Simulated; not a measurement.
# V6O13: the cost of one run

Computed with an electronic-structure code (DFT PBE+U (U_eff = 3.2 eV on V 3d), scalar-relativistic, plane waves, PAW, unless a step's input says otherwise).

## Step 1: The system as given

It takes space group C2/m (No. 12, monoclinic). Conventional cell: a = 12.081 Å, b = 3.705 Å, c = 10.286 Å, α = 90.00°, β = 100.84°, γ = 90.00°. V (site symmetry m) has 5 O at 1.67 to 2.01 Å as nearest neighbours. V (site symmetry m) is surrounded by 6 O at 1.78 to 2.08 Å. V (site symmetry m) is surrounded by 5 O at 1.65 to 2.09 Å. O (site symmetry 2/m) is surrounded by 2 V at 1.78 Å. Around O (site symmetry m) lie 2 V at 1.73 to 2.01 Å. Around O (site symmetry m) lie 2 V at 1.67 to 1.98 Å. Around O (site symmetry m) lie 3 V at 1.92 to 1.98 Å. Around O (site symmetry m) lie 3 V at 1.95 to 2.09 Å. Only part of the 10 independent sites is listed.

As a file:

```
CELL_PARAMETERS angstrom
6.04028 -1.85266 0.00093
6.04028 1.85266 0.00093
-1.93573 0.00000 10.10204
ATOMIC_POSITIONS crystal
V 0.71458 0.71458 0.36425
V 0.28542 0.28542 0.63575
V 0.35240 0.35240 0.99613
V 0.64760 0.64760 0.00387
V 0.41397 0.41397 0.35998
V 0.58603 0.58603 0.64002
O 0.50000 0.50000 0.00000
O 0.55889 0.55889 0.40565
O 0.44111 0.44111 0.59435
O 0.67701 0.67701 0.19965
O 0.32299 0.32299 0.80035
O 0.88105 0.88105 0.38348
O 0.11895 0.11895 0.61652
O 0.25456 0.25456 0.41054
O 0.74544 0.74544 0.58946
O 0.18117 0.18117 0.00118
O 0.81883 0.81883 0.99882
O 0.38706 0.38706 0.19668
O 0.61294 0.61294 0.80332
```

This cell comes from an earlier session at PBE+U (U_eff = 3.2 eV on V 3d): 11.900 Å³/atom at -0.01 GPa, on a 10×10×4 mesh.

## Step 2: Field gradients and densities at the nuclei

Input file input.yaml:

```yaml
crystal:
  lattice:
    - [6.0402820497, -1.8526644075, 0.0009315435]
    - [6.0402820497, 1.8526644075, 0.0009315435]
    - [-1.9357326083, 0.0, 10.1020397577]
  atoms:
    - { symbol: V, position: [0.7145803579, 0.7145803579, 0.3642459834], spin: 0.83 }
    - { symbol: V, position: [0.2854196421, 0.2854196421, 0.6357540166], spin: 0.83 }
    - { symbol: V, position: [0.3523995728, 0.3523995728, 0.9961310216], spin: 0.97 }
    - { symbol: V, position: [0.6476004272, 0.6476004272, 0.0038689784], spin: 0.97 }
    - { symbol: V, position: [0.4139707243, 0.4139707243, 0.3599794969], spin: 0.18 }
    - { symbol: V, position: [0.5860292757, 0.5860292757, 0.6400205031], spin: 0.18 }
    - { symbol: O, position: [0.5, 0.5, 0.0] }
    - { symbol: O, position: [0.5588917333, 0.5588917333, 0.4056538955] }
    - { symbol: O, position: [0.4411082667, 0.4411082667, 0.5943461045] }
    - { symbol: O, position: [0.6770108188, 0.6770108188, 0.1996505275] }
    - { symbol: O, position: [0.3229891812, 0.3229891812, 0.8003494725] }
    - { symbol: O, position: [0.8810523624, 0.8810523624, 0.3834788904] }
    - { symbol: O, position: [0.1189476376, 0.1189476376, 0.6165211096] }
    - { symbol: O, position: [0.2545620218, 0.2545620218, 0.410535329] }
    - { symbol: O, position: [0.7454379782, 0.7454379782, 0.589464671] }
    - { symbol: O, position: [0.1811671128, 0.1811671128, 0.0011845794] }
    - { symbol: O, position: [0.8188328872, 0.8188328872, 0.9988154206] }
    - { symbol: O, position: [0.3870551302, 0.3870551302, 0.1966833945] }
    - { symbol: O, position: [0.6129448698, 0.6129448698, 0.8033166055] }
basis:
  ecutwfc: 420
  ecutrho_ratio: 4
kpoints:
  mp_grid: { grid: [10, 10, 4] }
hamiltonian:
  xc: pbe
  hubbard: { sites: [{ species: V, l: d, u_eff: 3.25 }] }
scf:
  occupations: { method: gaussian, width: 0.05 }
  lower_state_search: "off"
output:
  forces: true
  stress: true
  eigenvalues: true
  populations: true
  hubbard: { sites: [{ species: V, l: d }] }
  efg:
    contact_densities: true
    quadrupole_moments_barn: { V: -0.052, O: -0.02558 }
magnetization:
  spin_polarized: true
checkpoint:
  read: start.run
  write: ck
  compress: false
  write_wavefunctions: false
  write_every: 100000
```

start.run is the folder with the converged state of an earlier run on this cell.

On the command line:

```console
> dft run input.yaml --threads 8 --pin off --max-ram 22528MiB --backend cpu --events-out ev --progress --plain --runs-dir out
```

What time and memory should one allow on 8 threads of Arm Neoverse V1, shared host?

About 53 s, with a peak of 4.6 GiB.
